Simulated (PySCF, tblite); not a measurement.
# C₃H₁₂BNSi₂: geometry, infrared bands and NMR shifts

What infrared bands and NMR shifts should C₃H₁₂BNSi₂ (`BN[Si@H]1C[Si@H](C)C1`) show?

Programs: tblite 0.8.0 and PySCF 2.14.0, with density-fitted response routines of our own. Each step states its level of theory. These are calculated values for one molecule in the gas phase, unless marked as measured. Atoms are numbered from 0 throughout.

## 1. Starting geometry

19 atoms, charge 0, multiplicity 1; geometry from: force field or distance geometry start.

Bonds of the start (Å): B0–N1 1.54, N1–Si2 1.79, Si2–C3 1.87, C3–Si4 1.86, Si4–C5 1.87, Si4–C6 1.87, C6–Si2 1.88, B0–H7 1.17, B0–H8 1.19, N1–H9 1.04, Si2–H10 1.47, C3–H11 1.10, C3–H12 1.13, Si4–H13 1.47, C5–H14 1.12, C5–H15 1.10, C5–H16 1.11, C6–H17 1.10, C6–H18 1.11.

## 2. Geometry optimisation with GFN2-xTB

The job: settings as JSON, then the geometry in Å.

```
{"job": {"kind": "relax", "xc": "GFN2-xTB", "basis": "xTB"}, "charge": 0, "multiplicity": 1}
B      3.447200    -0.017800     0.218500
N      2.367700     0.036100    -0.875100
Si     0.895900    -0.721700    -0.198000
C      0.005100     0.426600     0.982600
Si    -1.448100     0.677500    -0.144100
C     -3.010600    -0.095900     0.520800
C     -0.567100    -0.455700    -1.345900
H      4.468300    -0.561800     0.017000
H      3.282200     0.546800     1.247300
H      2.157300     1.037200    -1.043200
H      1.048500    -2.103500     0.266700
H      0.564500     1.355600     1.169600
H     -0.290100    -0.102800     1.935100
H     -1.573900     2.059100    -0.641200
H     -3.375900     0.512000     1.384000
H     -3.782200    -0.117300    -0.258600
H     -2.787900    -1.126900     0.862700
H     -0.278400     0.056900    -2.277200
H     -1.132300    -1.395000    -1.510200
```

Command:

```sh
OMP_NUM_THREADS=1 python probes_run.py task.json out
```

This one command runs all jobs of the session in turn.

Output:

```text
step      E/eV     max force
  0    -547.15765    2.397
  1    -547.41444    1.256
  2    -547.50518    0.683
  3    -547.56102    0.774
  4    -547.62956    0.546
  5    -547.65939    0.615
  6    -547.68909    0.467
  7    -547.70367    0.359
  8    -547.71430    0.387
  9    -547.72371    0.438
 10    -547.73609    0.448
 11    -547.75370    0.385
 12    -547.78366    0.474
 13    -547.84493    0.784
 14    -547.90762    1.104
 15    -547.99476    1.077
 16    -548.07531    1.022
 17    -548.11597    0.909
 18    -548.19466    0.570
 19    -548.28733    0.532
 20    -548.32814    0.498
 21    -548.35657    0.472
 22    -548.38943    0.449
 23    -548.42556    0.583
 24    -548.45991    0.667
 25    -548.46585    0.978
 26    -548.50585    0.338
 27    -548.51556    0.202
 28    -548.52778    0.157
 29    -548.53349    0.209
 30    -548.54221    0.232
 31    -548.54699    0.180
 32    -548.55158    0.143
 33    -548.55650    0.203
 34    -548.56267    0.207
 35    -548.56826    0.183
 36    -548.57248    0.163
 37    -548.57594    0.131
 38    -548.57955    0.133
 39    -548.58381    0.193
 40    -548.58813    0.168
 41    -548.59228    0.229
 42    -548.59589    0.182
 43    -548.60069    0.163
 44    -548.60379    0.165
 45    -548.60723    0.108
 46    -548.60952    0.110
 47    -548.61148    0.099
 48    -548.61309    0.100
 49    -548.61458    0.080
 50    -548.61587    0.083
 51    -548.61714    0.082
 52    -548.61818    0.084
 53    -548.61896    0.057
 54    -548.61963    0.083
 55    -548.62049    0.093
 56    -548.62163    0.099
 57    -548.62274    0.080
 58    -548.62342    0.050
 59    -548.62380    0.045
 60    -548.62411    0.062
 61    -548.62447    0.057
 62    -548.62486    0.055
 63    -548.62526    0.060
 64    -548.62571    0.072
 65    -548.62625    0.093
 66    -548.62681    0.075
 67    -548.62725    0.046
 68    -548.62754    0.036
 69    -548.62776    0.050
 70    -548.62801    0.059
 71    -548.62830    0.048
 72    -548.62859    0.040
 73    -548.62876    0.034
 74    -548.62883    0.022
 75    -548.62887    0.015
 76    -548.62891    0.015
 77    -548.62895    0.013
 78    -548.62899    0.015
 79    -548.62903    0.013
 80    -548.62905    0.012
 81    -548.62909    0.013
 82    -548.62912    0.011
 83    -548.62915    0.011
 84    -548.62917    0.009
```

The steps of the relaxation: (not every step is listed)

```
step  energy from step 0 (eV)  largest force (eV/Å)
   0                   0.0000                2.3972
   1                  -0.2568                1.2559
   2                  -0.3475                0.6830
   3                  -0.4034                0.7742
   4                  -0.4719                0.5460
   5                  -0.5017                0.6145
   6                  -0.5314                0.4675
   7                  -0.5460                0.3589
   8                  -0.5566                0.3868
  15                  -0.8371                1.0775
  22                  -1.2318                0.4489
  29                  -1.3758                0.2085
  36                  -1.4148                0.1634
  43                  -1.4430                0.1634
  50                  -1.4582                0.0830
  57                  -1.4651                0.0799
  64                  -1.4681                0.0725
  71                  -1.4706                0.0483
  78                  -1.4713                0.0150
  79                  -1.4714                0.0128
  80                  -1.4714                0.0118
  81                  -1.4714                0.0133
  82                  -1.4715                0.0115
  83                  -1.4715                0.0110
  84                  -1.4715                0.0091
```

Close pairs (by a distance rule), those that changed most:

```
  bond  before (Å)  after (Å)  change (Å)
 B0–N1       1.538      1.391      -0.146
C3–Si4       1.856      1.921      +0.065
Si4–C6       1.872      1.919      +0.047
Si2–C3       1.872      1.918      +0.046
C3–H12       1.129      1.086      -0.043
N1–Si2       1.789      1.746      -0.043
Si2–C6       1.879      1.917      +0.038
C5–H14       1.117      1.085      -0.032
```

The final coordinates are the input of the step that follows.

## 3. Harmonic vibrations with GFN2-xTB

The job: settings as JSON, then the geometry in Å.

```
{"job": {"kind": "ir", "xc": "GFN2-xTB", "basis": "xTB"}, "charge": 0, "multiplicity": 1}
B      3.692446     0.026233    -0.043547
N      2.376512     0.214828    -0.453342
Si     0.919489    -0.623637     0.018432
C     -0.159641     0.340135     1.278195
Si    -1.522896     0.643971    -0.040976
C     -3.195638    -0.145933     0.370171
C     -0.457857    -0.354295    -1.286710
H      3.921723    -0.843559     0.704647
H      4.538995     0.728118    -0.450924
H      2.209768     0.975858    -1.095901
H      1.256868    -2.006551     0.352041
H      0.295387     1.243181     1.675617
H     -0.482960    -0.244609     2.134840
H     -1.699174     2.059069    -0.405805
H     -3.679065     0.367406     1.194955
H     -3.866779    -0.105405    -0.481456
H     -3.078618    -1.188075     0.650710
H     -0.156904     0.194957    -2.174626
H     -0.921459    -1.272442    -1.635338
```

Output:

```text
mode    cm-1     km/mol
  1     -18.3      4.41
  2      27.6      0.66
  3     116.0      0.56
  4     121.0      0.02
  5     138.5      0.51
  6     187.2      0.53
  7     220.7     10.11
  8     267.5      5.18
  9     312.5     12.26
 10     367.3      2.12
 11     530.8      2.76
 12     563.0     84.05
 13     600.7     53.58
 14     604.7     15.93
 15     616.6      2.64
 16     648.5    130.00
 17     675.0      1.96
 18     694.8     44.61
 19     706.3     78.06
 20     729.4     21.53
 21     737.4    181.03
 22     788.2    292.13
 23     796.9    153.37
 24     828.7    264.91
 25     837.7     70.28
 26     856.9    147.26
 27     908.9      1.03
 28     926.4     71.56
 29     958.9      8.17
 30    1079.7    123.03
 31    1087.3     15.37
 32    1155.3      3.78
 33    1232.3     18.39
 34    1369.1     77.24
 35    1371.0    427.74
 36    1461.8      6.58
 37    1468.7      3.28
 38    1486.8      0.01
 39    1489.8      0.14
 40    2179.2    391.69
 41    2261.5    379.60
 42    2604.4    226.41
 43    2644.2    186.02
 44    3008.6     11.21
 45    3012.2     65.03
 46    3019.9     12.48
 47    3022.1     22.87
 48    3042.8     33.13
 49    3047.4     39.27
 50    3048.9     16.92
 51    3432.1      5.99
```

The strongest bands and the atoms that carry them (share of the mass-weighted mode):

```
cm⁻¹  km/mol                                  atoms
 737   181.0             H9 23 %, C6 14 %, Si2 11 %
 788   292.1                               Si2 33 %
 829   264.9  H15 26 %, H14 26 %, C5 12 %, Si4 12 %
1371   427.7                       N1 40 %, B0 39 %
2179   391.7                               H13 97 %
2262   379.6                               H10 97 %
2604   226.4                       H8 82 %, H7 13 %
2644   186.0              H7 79 %, H8 10 %, B0 10 %
```

## 4. Shielding tensors: PBE0/pcSseg-1

Settings changed since step 3:

```diff
@@ -1,2 +1,2 @@
-{"job": {"kind": "ir", "xc": "GFN2-xTB", "basis": "xTB"}, "charge": 0, "multiplicity": 1}
+{"job": {"kind": "nmr", "xc": "PBE0", "basis": "pcSseg-1"}, "charge": 0, "multiplicity": 1}
 B      3.692446     0.026233    -0.043547
```

With the program's defaults for keys left out, this is: GIAO PBE0/pcSseg-1 NMR shielding, non-relativistic, gas phase.

Output:

```text
coarse grid: 16096 points
cycle   1  E = -779.5238136011  dE =  4.685e-01  |g| = 6.365e-01  |ddm| = 3.848e+00
cycle   2  E = -779.4849020082  dE =  3.891e-02  |g| = 7.462e-01  |ddm| = 1.135e+00
cycle   3  E = -779.6235022398  dE = -1.386e-01  |g| = 7.704e-02  |ddm| = 6.752e-01
cycle   4  E = -779.6248651164  dE = -1.363e-03  |g| = 2.916e-02  |ddm| = 8.589e-02
cycle   5  E = -779.6250476276  dE = -1.825e-04  |g| = 8.765e-03  |ddm| = 2.634e-02
cycle   6  E = -779.6250664628  dE = -1.884e-05  |g| = 1.878e-03  |ddm| = 1.006e-02
cycle   7  E = -779.6250673226  dE = -8.598e-07  |g| = 5.333e-04  |ddm| = 2.136e-03
final grid: 144144 points
cycle   8  E = -779.6624615388  dE = -3.267e-05  |g| = 8.866e-03  |ddm| = 2.434e-02
cycle   9  E = -779.6624509127  dE =  1.063e-05  |g| = 1.124e-02  |ddm| = 1.598e-02
cycle  10  E = -779.6624806998  dE = -2.979e-05  |g| = 1.116e-03  |ddm| = 8.599e-03
cycle  11  E = -779.6624809714  dE = -2.716e-07  |g| = 2.953e-04  |ddm| = 8.986e-04
cycle  12  E = -779.6624809900  dE = -1.853e-08  |g| = 7.003e-05  |ddm| = 2.846e-04
cycle  13  E = -779.6624809912  dE = -1.230e-09  |g| = 2.122e-05  |ddm| = 8.704e-05
cycle  14  E = -779.6624809913  dE = -9.959e-11  |g| = 6.485e-06  |ddm| = 2.730e-05
converged SCF energy = -779.6624809913

GIAO shielding tensors (ppm)
atom      isotropic    diamagn.    paramagn.     s11        s22        s33       span
  0 B       57.574     193.358    -135.784     21.375     28.958    122.389    101.014
  1 N      121.298     325.683    -204.385     -5.994    144.701    225.188    231.182
  2 Si     352.014     882.045    -530.031    327.451    345.312    383.277     55.826
  3 C      176.661     261.508     -84.847    153.425    181.963    194.594     41.169
  4 Si     366.474     882.316    -515.842    329.102    382.260    388.060     58.958
  5 C      187.372     252.926     -65.554    182.888    186.531    192.696      9.808
  6 C      180.688     261.175     -80.487    158.215    189.332    194.517     36.302
  7 H       26.658      29.924      -3.267     23.654     26.609     29.710      6.056
  8 H       26.524      28.376      -1.851     24.405     26.570     28.598      4.193
  9 H       26.722      33.271      -6.548     21.852     28.574     29.742      7.890
 10 H       26.166      31.090      -4.924     22.786     24.554     31.158      8.372
 11 H       31.040      33.289      -2.250     27.194     28.361     37.564     10.370
 12 H       31.063      33.341      -2.279     26.797     29.183     37.208     10.411
 13 H       26.645      30.752      -4.107     23.552     24.917     31.465      7.914
 14 H       31.368      29.017       2.351     26.958     28.253     38.893     11.935
 15 H       31.369      28.939       2.430     26.949     28.306     38.850     11.901
 16 H       31.489      31.955      -0.467     27.136     29.932     37.399     10.263
 17 H       31.181      33.336      -2.155     27.147     28.437     37.960     10.814
 18 H       31.043      33.078      -2.034     26.926     28.938     37.265     10.339
```

Wall time 75 s (1 thread of Arm Neoverse N1, shared host); peak memory 0.86 GiB.

The references, computed at this level on geometries of the same kind, shield at (ppm): 1H TMS 31.72, 13C TMS 186.9, 29Si TMS 349.2, 15N NH3 267.7, 11B BF3·OEt2 100.1. Their shielding less the atom's gives the shift. The references are single molecules in the gas phase, so shifts against H2O, NH3, PH3, H3PO4 or CFCl3 are not on the usual liquid scales and can be off by tens of ppm. Atoms listed in one row are averaged.

```
        atoms                                                   environment  σ (ppm)  δ (ppm)  δ scaled to CDCl3
       C3, C6                                        sp3 CH2 bonded to 2 Si    178.7      8.3                6.1
           C5                                    methyl carbon bonded to Si    187.4     -0.4               -2.4
          H10  hydrogen on a silicon bonded to 2 C, N, in a 4-membered ring    26.17     5.55                  –
       H7, H8                               hydrogen on a boron bonded to N    26.59     5.13                  –
          H13     hydrogen on a silicon bonded to 3 C, in a 4-membered ring    26.64     5.07                  –
           H9                        hydrogen on a nitrogen bonded to B, Si    26.72     4.99                  –
     H12, H18                         hydrogen on an sp3 CH2 bonded to 2 Si    31.05     0.66               0.73
     H11, H17                         hydrogen on an sp3 CH2 bonded to 2 Si    31.11     0.61               0.68
H14, H15, H16                      hydrogen on a methyl carbon bonded to Si    31.41     0.31               0.40
           B0                                        boron bonded to N, 2 H     57.6     42.5                  –
           N1                                   nitrogen bonded to B, Si, H    121.3    146.4                  –
          Si2             silicon bonded to 2 C, N, H, in a 4-membered ring    352.0     -2.9                  –
          Si4                silicon bonded to 3 C, H, in a 4-membered ring    366.5    -17.3                  –
```

The scaled column applies a straight-line fit of computed shieldings to shifts measured in CDCl3 (root-mean-square error 0.16 ppm for H, 1.9 ppm for C).

The run also stored atomic charges by several schemes (e):

```
 atoms  Mulliken    IAO  Hirshfeld  ESP fit
    B0      0.14  -0.01       0.11     0.27
    N1     -0.64  -0.63      -0.25    -0.67
   Si2      0.95   1.04       0.42     0.93
C3, C6     -0.85  -0.86      -0.27    -0.91
   Si4      0.80   0.92       0.37     0.95
    C5     -0.61  -0.72      -0.21    -0.77
```

Mayer bond orders: B0–N1 1.34, N1–Si2 0.92, Si2–C3 0.89, C3–Si4 0.91, Si4–C5 0.98, Si4–C6 0.90, C6–Si2 0.91.

Ring of atoms Si2, C3, Si4, C6: NICS(0) 0.7, NICS(1) -1.1, NICS(1)zz 4.5 ppm (means of both faces).

Orbitals, density, ELF and potential are computed afterwards from the orbital file.

Frontier orbitals at PBE0/pcSseg-1, with the share of their density that lies nearest to each atom:

```
orbital  energy (eV)                                   lies on
   HOMO        -7.69                 C3 32 %; N1 13 %; H10 9 %
   LUMO        -0.06  B0 39 %; H7, H8 about 14 % each; N1 10 %
```

ELF in a plane through or near 6 of the atoms.

Ten even steps from '0' (0.00) to '9' (1.00):
```
0000000000000000000000000000
0000000000000000000000000000
0000000000000000000000000000
0000000000001541000000000000
0000000000007995000000000000
0000000000007996100000000000
0000000122004986520059600000
0001541356204727851299940000
0006994686744879636699950000
0007992491850435019569720000
0003773277831655129336200000
0000244344437978646689710000
0000147520027626411599920000
0000026410014679500289600000
0000001000001599810011000000
0000000000000389600000000000
0000000000000012000000000000
0000000000000000000000000000
0000000000000000000000000000
0000000000000000000000000000
```
The map spans 14.3 Å across and 9.6 Å up, centred on the molecule. Atoms in the plane (x, y in Å): B0 (-3.7, -0.2), N1 (-2.4, 0.3), C3 (0.2, -1.3), C5 (3.2, -0.2), H15 (3.8, 0.7), H17 (0.0, 2.2).

log10 of the density (e/Å³) in the same plane.

Values, 10 rows by 14 columns:
```
-4.0 -4.0 -4.0 -4.0 -4.0 -4.0 -4.0 -4.0 -4.0 -4.0 -4.0 -4.0 -4.0 -4.0
-4.0 -4.0 -4.0 -4.0 -4.0 -4.0 -3.0 -2.5 -3.1 -4.0 -4.0 -4.0 -4.0 -4.0
-4.0 -4.0 -3.8 -3.6 -3.2 -2.8 -1.4 -0.7 -1.7 -2.7 -3.4 -3.8 -4.0 -4.0
-4.0 -3.4 -2.4 -2.0 -1.4 -1.4 -0.8  0.3 -0.7 -1.7 -1.5 -2.0 -3.5 -4.0
-4.0 -2.7 -1.1 -0.6  0.1  0.0 -0.5  0.0 -0.3 -0.5  0.0 -0.9 -2.7 -4.0
-4.0 -2.6 -0.8  0.5  0.0 -0.1 -0.3 -0.3 -0.4 -0.1  0.9 -1.0 -2.6 -4.0
-4.0 -3.1 -1.7 -0.8 -1.1 -1.4 -0.5  0.6 -0.7 -1.2 -0.4 -1.3 -3.0 -4.0
-4.0 -4.0 -2.8 -2.3 -2.5 -2.4 -1.4 -0.3 -1.0 -2.4 -2.1 -2.6 -3.9 -4.0
-4.0 -4.0 -4.0 -3.7 -3.9 -3.6 -2.6 -2.0 -2.4 -3.5 -4.0 -4.0 -4.0 -4.0
-4.0 -4.0 -4.0 -4.0 -4.0 -4.0 -4.0 -3.8 -4.0 -4.0 -4.0 -4.0 -4.0 -4.0
```
The map spans 14.3 Å across and 9.6 Å up, centred on the molecule. Atoms in the plane (x, y in Å): B0 (-3.7, -0.2), N1 (-2.4, 0.3), C3 (0.2, -1.3), C5 (3.2, -0.2), H15 (3.8, 0.7), H17 (0.0, 2.2).

On the surface of density 0.002 e/bohr³ the electrostatic potential runs from -0.53 to 1.47 V.

## 5. Summary of results

```
                                                               quantity                                         value
                              strongest single infrared mode (GFN2-xTB)                         1371 cm⁻¹, 428 km/mol
                                           zero-point energy (GFN2-xTB)                                 90.5 kcal/mol
13C shifts against TMS (PBE0/pcSseg-1, means over atoms taken as alike)                                 8.3, -0.4 ppm
 1H shifts against TMS (PBE0/pcSseg-1, means over atoms taken as alike)  5.55, 5.13, 5.07, 4.99, 0.66, 0.61, 0.31 ppm
                            11B shifts against BF3·OEt2 (PBE0/pcSseg-1)                                      42.5 ppm
                                 15N shifts against NH3 (PBE0/pcSseg-1)                                     146.4 ppm
                                29Si shifts against TMS (PBE0/pcSseg-1)                               -2.9, -17.3 ppm
                                  surface potential, least and greatest                            -0.53 V and 1.47 V
```

In words: Relaxing lowered the energy by 1.472 eV in 84 steps; the close pair that moved most is B0–N1, from 1.538 to 1.391 Å. The lowest mode is slightly imaginary (18i cm⁻¹), a soft motion within the noise of the Hessian, so the minimum is not strictly shown. Unscaled tight-binding wavenumbers are off by several per cent, some by more. Its intensities can rank the bands wrongly. At PBE0/pcSseg-1: The largest span, 231 ppm, is at N1, where the paramagnetic term is -204 ppm.
